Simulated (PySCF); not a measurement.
# TbH₆O₆ (-2): ligand-field states, part 2 of 2

PySCF 2.14.0. Atoms count from 0. Earlier steps stand in the parts before.

### 5 Ligand-field states: state-averaged CASSCF (axial bond length × 1.05) in water

Job settings and geometry (Å):

```
{"job": {"kind": "lf", "basis": {"metal": "x2c-TZVPall", "ligand": "x2c-SVPall"}, "nevpt": false, "solvent": "water", "roots": {"8": 1, "6": 48, "4": 120, "2": 113}, "reuse": true}, "charge": -2, "metal": "Tb", "open_shell": "f7"}
Tb     0.000000     0.000000     0.000000
O      0.000000     0.000000     2.236500
H      0.800000     0.000000     2.776500
O      0.000000     0.000000    -2.236500
H     -0.800000     0.000000    -2.776500
O      2.130000     0.000000     0.000000
H      2.670000     0.800000     0.000000
O     -2.130000     0.000000     0.000000
H     -2.670000    -0.800000     0.000000
O      0.000000     2.130000     0.000000
H      0.000000     2.670000     0.800000
O     -0.000000    -2.130000     0.000000
H     -0.000000    -2.670000    -0.800000
```

With the program's defaults for keys left out, this is: state-averaged CASSCF of the metal f shell, state-interaction spin-orbit coupling.

Log:

```text
basis functions 218, electrons 121, active (7e, 7o)
start from the orbitals of the previous structure
stage 1: DIIS on the effective Fock matrix, level shift 0.30
cycle   1  E = -12155.2548353377  dE = -1.216e+04  max|g| = 2.129e+01
cycle   2  E = -12157.5269787269  dE = -2.272e+00  max|g| = 4.140e-01
cycle   3  E = -12156.6735369848  dE =  8.534e-01  max|g| = 9.652e-01
cycle   4  E = -12156.5198506317  dE =  1.537e-01  max|g| = 1.142e+00
cycle   5  E = -12154.5878312265  dE =  1.932e+00  max|g| = 2.008e+00
cycle   6  E = -12151.7602480475  dE =  2.828e+00  max|g| = 2.057e+00
cycle   7  E = -12147.6685663945  dE =  4.092e+00  max|g| = 3.441e+00
cycle   8  E = -12143.3372398565  dE =  4.331e+00  max|g| = 3.734e+00
cycle   9  E = -12142.0380989660  dE =  1.299e+00  max|g| = 3.596e+00
cycle  10  E = -12141.7365222294  dE =  3.016e-01  max|g| = 3.858e+00
cycle  11  E = -12141.6641367483  dE =  7.239e-02  max|g| = 4.062e+00
cycle  12  E = -12141.7367343730  dE = -7.260e-02  max|g| = 3.980e+00
cycle  13  E = -12150.2606612912  dE = -8.524e+00  max|g| = 2.647e+00
cycle  14  E = -12152.6001002214  dE = -2.339e+00  max|g| = 1.547e+00
cycle  15  E = -12155.6384293927  dE = -3.038e+00  max|g| = 5.326e-01
stage 2: quasi-Newton rotations from the point of smallest gradient
cycle  17  E = -12157.6580017549  dE = -1.310e-01  max|g| = 7.688e-02
cycle  18  E = -12157.6644622612  dE = -6.461e-03  max|g| = 1.043e-01
cycle  19  E = -12157.6695920523  dE = -5.130e-03  max|g| = 6.485e-03
cycle  20  E = -12157.6697741596  dE = -1.821e-04  max|g| = 2.334e-03
cycle  21  E = -12157.6697972089  dE = -2.305e-05  max|g| = 8.726e-04
cycle  22  E = -12157.6697990899  dE = -1.881e-06  max|g| = 3.432e-04
cycle  23  E = -12157.6697993710  dE = -2.811e-07  max|g| = 9.063e-05
cycle  24  E = -12157.6697993911  dE = -2.005e-08  max|g| = 1.810e-05
cycle  25  E = -12157.6697993927  dE = -1.592e-09  max|g| = 1.632e-05
cycle  26  E = -12157.6697993929  dE = -2.437e-10  max|g| = 2.605e-06
converged average energy = -12157.6697993929

 mult deg   label        CASSCF/cm-1   NEVPT2/cm-1
   8   1   8Au                 0.0
   6   1   6Au             43303.3
   6   1   6Au             43315.8
   6   1   6Au             43344.5
   6   1   6Au             46227.5
   6   1   6Au             46245.6
   6   1   6Au             46259.2
   6   1   6Au             46285.5
   6   1   6Au             46310.8
   6   1   6Au             46317.9
   6   1   6Au             46329.9
   6   1   6Au             46333.3
   6   1   6Au             46353.7
   6   1   6Au             46361.0
   6   1   6Au             46387.4
   6   1   6Au             46425.1
   6   1   6Au             46445.6
   6   1   6Au             51860.3
   6   1   6Au             51893.2
   6   1   6Au             51902.1
   6   1   6Au             51910.7
   6   1   6Au             51942.0
   6   1   6Au             69230.4
   6   1   6Au             69425.8
   6   1   6Au             69486.7
   6   1   6Au             69571.4
   6   1   6Au             69665.1
   6   1   6Au             69860.7
   6   1   6Au             69945.8
   6   1   6Au             69983.7
   6   1   6Au             70023.7
   4   1   4Au             70853.2
   4   1   4Au             70907.3
   4   1   4Au             70925.2
   4   1   4Au             70955.0
   4   1   4Au             70980.7
   6   1   6Au             70991.8
   4   1   4Au             71027.8
   4   1   4Au             71034.0
   4   1   4Au             71051.8
   4   1   4Au             71074.7
   4   1   4Au             71076.1
   4   1   4Au             71079.2
   4   1   4Au             71080.3
   4   1   4Au             71088.3
   6   1   6Au             71090.5
   4   1   4Au             71097.1
   4   1   4Au             71103.1
   4   1   4Au             71108.8
   4   1   4Au             71120.2
   4   1   4Au             71128.2
   4   1   4Au             71129.6
   4   1   4Au             71135.9
   4   1   4Au             71141.2
   4   1   4Au             71144.3
   4   1   4Au             71156.2
   4   1   4Au             71162.3
   4   1   4Au             71175.4
   4   1   4Au             71177.8
   6   1   6Au             71203.5

spin-orbit levels / cm-1
      0.00  x2  8Au 0.98
      0.67  x2  8Au 0.98
      1.02  x2  8Au 0.98
      1.37  x2  8Au 0.98
  41687.56  x2  6Au 0.34 6Au 0.28 6Au 0.17
  41751.37  x2  6Au 0.42 6Au 0.26 6Au 0.11
  41790.00  x2  6Au 0.30 6Au 0.27 6Au 0.22
  41891.30  x2  6Au 0.38 6Au 0.36 6Au 0.04
  42357.66  x2  6Au 0.34 6Au 0.31 6Au 0.21
  42397.42  x2  6Au 0.43 6Au 0.39 6Au 0.05
  42458.09  x2  6Au 0.50 6Au 0.23 6Au 0.13
  43020.19  x2  6Au 0.32 6Au 0.31 6Au 0.29
  43084.27  x2  6Au 0.36 6Au 0.28 6Au 0.28
  45437.06  x2  6Au 0.15 6Au 0.13 6Au 0.12
  45556.10  x2  6Au 0.11 6Au 0.10 6Au 0.10
  45578.38  x2  6Au 0.10 6Au 0.09 6Au 0.09
  45638.69  x2  6Au 0.12 6Au 0.10 6Au 0.09
  45917.73  x2  6Au 0.10 6Au 0.10 6Au 0.10
  45928.36  x2  6Au 0.13 6Au 0.12 6Au 0.10
  46012.80  x2  6Au 0.16 6Au 0.15 6Au 0.09
  46028.17  x2  6Au 0.13 6Au 0.13 6Au 0.10
  46088.04  x2  6Au 0.13 6Au 0.11 6Au 0.10
  46191.01  x2  6Au 0.26 6Au 0.22 6Au 0.09
  46199.76  x2  6Au 0.19 6Au 0.17 6Au 0.13
  46209.50  x2  6Au 0.28 6Au 0.14 6Au 0.12
  46223.21  x2  6Au 0.14 6Au 0.13 6Au 0.12
  46233.82  x2  6Au 0.14 6Au 0.14 6Au 0.12
  46243.63  x2  6Au 0.16 6Au 0.12 6Au 0.10
  46255.44  x2  6Au 0.14 6Au 0.13 6Au 0.12
  46262.36  x2  6Au 0.17 6Au 0.14 6Au 0.10
```

Wall time 43 s (1 thread of Arm Neoverse V2, shared host); peak memory 0.9 GiB.

From this job:

| quantity | value |
| --- | --- |
| spin-orbit constant ζ | 1834 cm⁻¹ |

Powder susceptibility:

| T (K) | χT (cm³ K/mol) | μ(eff) |
| --- | --- | --- |
| 2 | 7.803 | 7.90 |
| 20 | 7.838 | 7.92 |
| 100 | 7.838 | 7.92 |
| 300 | 7.838 | 7.92 |

### 6 Ligand-field states: state-averaged CASSCF (axial bond length × 1.1) in water

The job, as its differences from that of step 5:

```diff
@@ -2,6 +2,6 @@
 Tb     0.000000     0.000000     0.000000
-O      0.000000     0.000000     2.236500
-H      0.800000     0.000000     2.776500
-O      0.000000     0.000000    -2.236500
-H     -0.800000     0.000000    -2.776500
+O      0.000000     0.000000     2.343000
+H      0.800000     0.000000     2.883000
+O      0.000000     0.000000    -2.343000
+H     -0.800000     0.000000    -2.883000
 O      2.130000     0.000000     0.000000
```

Method: state-averaged CASSCF of the metal f shell, state-interaction spin-orbit coupling.

Log:

```text
basis functions 218, electrons 121, active (7e, 7o)
start from the orbitals of the previous structure
stage 1: DIIS on the effective Fock matrix, level shift 0.30
cycle   1  E = -12157.2761381950  dE = -1.216e+04  max|g| = 9.123e+00
cycle   2  E = -12157.6403152861  dE = -3.642e-01  max|g| = 1.699e-01
cycle   3  E = -12157.6286971594  dE =  1.162e-02  max|g| = 1.651e-01
cycle   4  E = -12156.8236794348  dE =  8.050e-01  max|g| = 1.138e+00
cycle   5  E = -12156.0722502095  dE =  7.514e-01  max|g| = 1.474e+00
cycle   6  E = -12155.3365958320  dE =  7.357e-01  max|g| = 1.408e+00
cycle   7  E = -12155.4427579187  dE = -1.062e-01  max|g| = 1.480e+00
cycle   8  E = -12153.2253830832  dE =  2.217e+00  max|g| = 2.026e+00
cycle   9  E = -12153.1892326731  dE =  3.615e-02  max|g| = 1.725e+00
cycle  10  E = -12152.1829226978  dE =  1.006e+00  max|g| = 1.775e+00
cycle  11  E = -12150.4610059554  dE =  1.722e+00  max|g| = 1.909e+00
cycle  12  E = -12148.1578890043  dE =  2.303e+00  max|g| = 3.615e+00
cycle  13  E = -12143.5314358393  dE =  4.626e+00  max|g| = 3.729e+00
cycle  14  E = -12143.7523414833  dE = -2.209e-01  max|g| = 2.784e+00
cycle  15  E = -12146.0492339848  dE = -2.297e+00  max|g| = 2.813e+00
stage 2: quasi-Newton rotations from the point of smallest gradient
cycle  17  E = -12157.6532031638  dE = -2.451e-02  max|g| = 8.608e-02
cycle  18  E = -12157.6592096882  dE = -6.007e-03  max|g| = 5.307e-02
cycle  19  E = -12157.6607999204  dE = -1.590e-03  max|g| = 3.564e-03
cycle  20  E = -12157.6608404081  dE = -4.049e-05  max|g| = 1.155e-03
cycle  21  E = -12157.6608473944  dE = -6.986e-06  max|g| = 5.251e-04
cycle  22  E = -12157.6608482012  dE = -8.068e-07  max|g| = 1.139e-04
cycle  23  E = -12157.6608482488  dE = -4.761e-08  max|g| = 2.544e-05
cycle  24  E = -12157.6608482531  dE = -4.276e-09  max|g| = 1.082e-05
cycle  25  E = -12157.6608482534  dE = -3.492e-10  max|g| = 3.635e-06
converged average energy = -12157.6608482534

 mult deg   label        CASSCF/cm-1   NEVPT2/cm-1
   8   1   8Au                 0.0
   6   1   6Au             43310.2
   6   1   6Au             43315.3
   6   1   6Au             43358.2
   6   1   6Au             46236.7
   6   1   6Au             46266.2
   6   1   6Au             46286.7
   6   1   6Au             46301.9
   6   1   6Au             46320.3
   6   1   6Au             46334.3
   6   1   6Au             46344.0
   6   1   6Au             46351.3
   6   1   6Au             46370.5
   6   1   6Au             46377.1
   6   1   6Au             46387.2
   6   1   6Au             46445.1
   6   1   6Au             46480.3
   6   1   6Au             51843.6
   6   1   6Au             51913.4
   6   1   6Au             51930.8
   6   1   6Au             51946.2
   6   1   6Au             51984.1
   6   1   6Au             69051.7
   6   1   6Au             69304.0
   6   1   6Au             69445.9
   6   1   6Au             69542.1
   6   1   6Au             69659.8
   6   1   6Au             69886.6
   6   1   6Au             69945.4
   6   1   6Au             70030.5
   6   1   6Au             70065.8
   4   1   4Au             70862.7
   4   1   4Au             70911.8
   4   1   4Au             70944.3
   4   1   4Au             70983.9
   4   1   4Au             71018.9
   4   1   4Au             71041.6
   4   1   4Au             71060.2
   6   1   6Au             71072.1
   4   1   4Au             71072.6
   4   1   4Au             71089.7
   4   1   4Au             71089.9
   4   1   4Au             71096.7
   4   1   4Au             71099.7
   6   1   6Au             71102.4
   4   1   4Au             71105.6
   4   1   4Au             71110.9
   4   1   4Au             71123.7
   4   1   4Au             71133.6
   4   1   4Au             71142.2
   4   1   4Au             71150.9
   4   1   4Au             71153.1
   4   1   4Au             71160.0
   6   1   6Au             71160.4
   4   1   4Au             71166.2
   4   1   4Au             71168.6
   4   1   4Au             71185.3
   4   1   4Au             71189.0
   4   1   4Au             71226.0
   4   1   4Au             71229.1

spin-orbit levels / cm-1
      0.00  x2  8Au 0.98
      1.10  x2  8Au 0.98
      1.72  x2  8Au 0.98
      2.32  x2  8Au 0.98
  41655.31  x2  6Au 0.36 6Au 0.28 6Au 0.16
  41719.96  x2  6Au 0.40 6Au 0.26 6Au 0.13
  41805.09  x2  6Au 0.30 6Au 0.26 6Au 0.22
  41966.70  x2  6Au 0.39 6Au 0.35 6Au 0.05
  42349.25  x2  6Au 0.43 6Au 0.29 6Au 0.15
  42378.50  x2  6Au 0.47 6Au 0.35 6Au 0.05
  42502.32  x2  6Au 0.49 6Au 0.21 6Au 0.16
  43025.59  x2  6Au 0.35 6Au 0.29 6Au 0.27
  43117.83  x2  6Au 0.38 6Au 0.27 6Au 0.27
  45456.24  x2  6Au 0.16 6Au 0.13 6Au 0.11
  45568.47  x2  6Au 0.11 6Au 0.11 6Au 0.09
  45593.35  x2  6Au 0.10 6Au 0.09 6Au 0.09
  45653.42  x2  6Au 0.11 6Au 0.10 6Au 0.10
  45932.83  x2  6Au 0.12 6Au 0.11 6Au 0.10
  45945.37  x2  6Au 0.13 6Au 0.13 6Au 0.12
  46026.67  x2  6Au 0.14 6Au 0.14 6Au 0.09
  46042.73  x2  6Au 0.14 6Au 0.11 6Au 0.10
  46103.72  x2  6Au 0.14 6Au 0.14 6Au 0.12
  46202.79  x2  6Au 0.24 6Au 0.21 6Au 0.10
  46212.14  x2  6Au 0.19 6Au 0.18 6Au 0.16
  46227.35  x2  6Au 0.23 6Au 0.17 6Au 0.11
  46238.20  x2  6Au 0.19 6Au 0.14 6Au 0.12
  46250.13  x2  6Au 0.15 6Au 0.12 6Au 0.11
  46264.39  x2  6Au 0.15 6Au 0.11 6Au 0.10
  46270.36  x2  6Au 0.13 6Au 0.10 6Au 0.09
  46276.89  x2  6Au 0.14 6Au 0.11 6Au 0.10
```

Wall time 39 s (1 thread of Arm Neoverse V2, shared host); peak memory 0.89 GiB.

Key values:

| quantity | value |
| --- | --- |
| spin-orbit constant ζ | 1836 cm⁻¹ |

Powder susceptibility:

| T (K) | χT (cm³ K/mol) | μ(eff) |
| --- | --- | --- |
| 2 | 7.740 | 7.87 |
| 20 | 7.837 | 7.92 |
| 100 | 7.838 | 7.92 |
| 300 | 7.838 | 7.92 |

### 7 The runs side by side

From the CASSCF states (cm⁻¹; the spread is that of the fitted one-electron ligand-field levels):

| step | setting | ground state | next state | orbital spread | ζ | μ(eff), 300 K |
| --- | --- | --- | --- | --- | --- | --- |
| 2 | as given | 8Au | 6Au at 43267 | 2377 | 1832 | 7.92 |
| 3 | axial bond length × 0.9 | 8Au | 6Au at 42534 | 4448 | 1822 | 7.92 |
| 4 | axial bond length × 0.95 | 8Au | 6Au at 43057 | 3132 | 1828 | 7.92 |
| 5 | axial bond length × 1.05 | 8Au | 6Au at 43303 | 2487 | 1834 | 7.92 |
| 6 | axial bond length × 1.1 | 8Au | 6Au at 43310 | 2627 | 1836 | 7.92 |

### 8 Summary of results

The summary covers parts 1 to 2.

| quantity | value |
| --- | --- |
| spin-orbit constant ζ (step 2, state-averaged CASSCF in water) | 1832 cm⁻¹ |
| ground multiplicity, μ(eff) at 300 K (step 2, 6 donors at 2.13 Å) | 8, 7.92 μB |
| ground multiplicity, μ(eff) at 300 K (step 3, 6 donors at 1.92 to 2.13 Å) | 8, 7.92 μB |
| ground multiplicity, μ(eff) at 300 K (step 4, 6 donors at 2.02 to 2.13 Å) | 8, 7.92 μB |
| ground multiplicity, μ(eff) at 300 K (step 5, 6 donors at 2.13 to 2.24 Å) | 8, 7.92 μB |
| ground multiplicity, μ(eff) at 300 K (step 6, 6 donors at 2.13 to 2.34 Å) | 8, 7.92 μB |

**Reading.** In step 2, χT goes from 7.84 at 2 K to 7.84 cm³ K/mol at 300 K: nearly flat, so one level governs the whole range. The spread of the ligand-field levels runs from 2377 cm⁻¹ (as given) to 4448 cm⁻¹ (axial bond length × 0.9); μ(eff) at 300 K: 7.92 μB.
